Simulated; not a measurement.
**S2F2 (Difluorodisulfane): revPBE/6-311+G(d,p)**

Aim: the electronic atomisation energy of S2F2 (Difluorodisulfane) at revPBE/6-311+G**, from 3 runs. 

The calculation is run with an electronic-structure code.

35 further runs of the same task are left out: 35 set aside as unsound or not needed.

**1. The molecule**

S2F2: 4 atoms, total charge 0, spin state singlet. As SMILES, `FSSF`. The coordinates come from a PBE0-D4/def2-TZVP relaxation.

Bond lengths: F1–S2 1.631 Å, S2–S3 1.890 Å, S3–F4 1.631 Å. Angles: F1–S2–S3 108.6°, S2–S3–F4 108.6°.

**2. A single-point energy at revPBE/6-311+G(d,p)**

Contents of job.yaml:

```yaml
crystal:
  periodic: [false, false, false]
  atoms:
    - {symbol: F, position_ang: [-1.783750, -0.199930, -0.621590]}
    - {symbol: S, position_ang: [-0.467670, 0.764150, -0.632370]}
    - {symbol: S, position_ang: [1.044990, -0.276390, -0.184720]}
    - {symbol: F, position_ang: [1.206410, -0.287820, 1.438680]}
basis:
  gaussian:
    orbitals: 6-311+G_st__st_-spherical.json
hamiltonian:
  xc: {name: revPBE}
accuracy: high
output:
  orbitals: {seedname: orbitals}
```

The basis set 6-311+G** is read from a file made from the Basis Set Exchange's data (not shown).

Run with:

```bash
dft run job.yaml --threads 1 --pin off --max-ram 3480MiB --events-out events.jsonl --progress --plain --runs-dir runs
```

Log:

```text
Warning: RAYON_NUM_THREADS=1 ignored (pool sized by the plan → 1); use --threads N
Functional definition: revPBE
  name "revPBE"
  parameter kappa = 1.245
  parameter beta = 0.06672455060314922
  exchange = pbe_x(kappa = kappa, mu = beta*pi^2/3)
  correlation = pbe_c(beta = beta)
1776 factors; integrals over basis functions are off by at most 3.8e-9 eV
mean field evaluation 1: about -27097.2324 eV, gradient 4.3e1 eV
mean field evaluation 2: about -27080.2344 eV, gradient 1.1e2 eV
mean field evaluation 4: about -27099.7134 eV, gradient 2.8e0 eV
mean field evaluation 8: about -27099.7279 eV, gradient 2.7e-2 eV
mean field evaluation 16: about -27099.7279 eV, gradient 8.8e-6 eV
mean field -27099.72789778 eV, -995.8966313883 hartree, gradient 9.6e-8 eV, S^2 0.000000; 0 other end points of the search recorded, 0 dependent functions left out
reference -27099.72790412 eV, -995.8966316212 hartree; 25, 25 occupied and 79, 79 virtual orbitals, 1776 factors
Total energy: -27099.72790412 eV, -995.8966316212 hartree
```

Wall time 5.4 s (1 thread of Arm Neoverse V1, shared host); peak memory 0.23 GiB.

**3. The F atom**

Contents of molecule.yaml:

```yaml
basis:
  gaussian:
    orbitals: 6-311+G_st__st_.json
crystal:
  periodic: [false, false, false]
  atoms:
    - symbol: F
      position_ang: [0.000000, 0.000000, 0.000000]
magnetization:
  spin_polarized: true
  initial_magnetization: 1
accuracy: high
hamiltonian:
  xc: {name: revPBE}
total_charge: 0
```

The basis set 6-311+G** is read from a file made from the Basis Set Exchange's data (not shown).

Run the same way, it converges to -99.72547 Eh (log not shown).

**4. The S atom at the same level**

Contents of molecule.yaml:

```yaml
crystal:
  periodic: [false, false, false]
  atoms:
    - {symbol: S, position_ang: [0.000000, 0.000000, 0.000000]}
basis:
  gaussian: {orbitals: 6-311+G_st__st_-spherical.json}
magnetization: {spin_polarized: true, initial_magnetization: 2}
hamiltonian: {xc: {name: revPBE}}
accuracy: high
```

The basis set 6-311+G** is read from a file made from the Basis Set Exchange's data (not shown).

Run the same way, it converges to -398.04182 Eh (log not shown).

**5. Outcome**

At revPBE/6-311+G**:

```
                     quantity          value
       molecule: total energy  -995.89663 Eh
        molecule: HOMO energy       -7.31 eV
        molecule: LUMO energy       -2.80 eV
      molecule: HOMO–LUMO gap        4.50 eV
         F atom: total energy   -99.72547 Eh
                 F atom: ⟨S²⟩          0.751
         S atom: total energy  -398.04182 Eh
                 S atom: ⟨S²⟩          2.002
electronic atomisation energy       9.852 eV
```

What this shows: Taking the molecule apart into free atoms costs 9.85 eV (951 kJ/mol), before zero-point energy and without spin-orbit coupling.
